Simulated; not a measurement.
# C6H2F4O2: the cost of one run

Method: the levels named in each step.

### Step 1. The structure to begin with

Bond lengths: O1–C2 1.342 Å, C2–C3 1.395 Å, C3–F4 1.352 Å, C3–C5 1.393 Å, C5–O6 1.342 Å, C5–C7 1.396 Å, C7–F8 1.351 Å, C7–C9 1.387 Å, C9–F10 1.334 Å, C2–C11 1.398 Å, C9–C11 1.389 Å, C11–F12 1.338 Å, O1–H13 0.968 Å, O6–H14 0.968 Å. Angles (14 of 20 angles, heavy atoms first): O1–C2–C3 122.1°, O1–C2–C11 120.0°, C3–C2–C11 117.9°, C2–C3–F4 116.9°, C2–C3–C5 123.2°, F4–C3–C5 119.8°, C3–C5–O6 120.7°, C3–C5–C7 116.8°, O6–C5–C7 122.5°, C5–C7–F8 117.5°, C5–C7–C9 121.8°, F8–C7–C9 120.7°, C7–C9–F10 120.0°, C7–C9–C11 119.8°.

Coordinates:

```xyz
14

O    -2.5388   -1.0945   -0.0161
C    -1.3009   -0.5773   -0.0077
C    -0.1684   -1.3670    0.1926
F    -0.3696   -2.6914    0.3769
C     1.1264   -0.8542    0.2104
O     2.1801   -1.6621    0.4063
C     1.2615    0.5216    0.0151
F     2.5112    1.0355    0.0333
C     0.1620    1.3421   -0.1904
F     0.3315    2.6526   -0.3748
C    -1.1146    0.7944   -0.2029
F    -2.1762    1.5834   -0.4026
H    -2.5026   -2.0502    0.1365
H     3.0015   -1.1495    0.3881
```

### Step 2. A rough first relaxation, PBE-D4/def2-SVP

The input, input.yaml:

```yaml
crystal:
  periodic: [false, false, false]
  atoms:
    - { symbol: O, position_ang: [-2.53879, -1.09451, -0.01609] }
    - { symbol: C, position_ang: [-1.30089, -0.57733, -0.00768] }
    - { symbol: C, position_ang: [-0.16837, -1.36701, 0.19262] }
    - { symbol: F, position_ang: [-0.36957, -2.69143, 0.37685] }
    - { symbol: C, position_ang: [1.12637, -0.85424, 0.2104] }
    - { symbol: O, position_ang: [2.18014, -1.66211, 0.40628] }
    - { symbol: C, position_ang: [1.26155, 0.52165, 0.01506] }
    - { symbol: F, position_ang: [2.51125, 1.03549, 0.03329] }
    - { symbol: C, position_ang: [0.162, 1.34206, -0.19038] }
    - { symbol: F, position_ang: [0.33154, 2.6526, -0.37476] }
    - { symbol: C, position_ang: [-1.11456, 0.79439, -0.2029] }
    - { symbol: F, position_ang: [-2.17622, 1.58337, -0.40263] }
    - { symbol: H, position_ang: [-2.50263, -2.05017, 0.13648] }
    - { symbol: H, position_ang: [3.00146, -1.14946, 0.38809] }
basis:
  gaussian: { orbitals: def2-SVP }
hamiltonian:
  xc: pbe
  dispersion: d4
relax:
  f_tol: 0.03
  max_steps: 200
```

Command:

```sh
> dft run input.yaml --threads 4 --pin off --max-ram 10240MiB --backend cpu --events-out ev --progress --plain --runs-dir out
```

What time and memory should one allow on 4 threads of Arm Neoverse V1, shared host?

About 18 s, with a peak of 0.28 GiB.
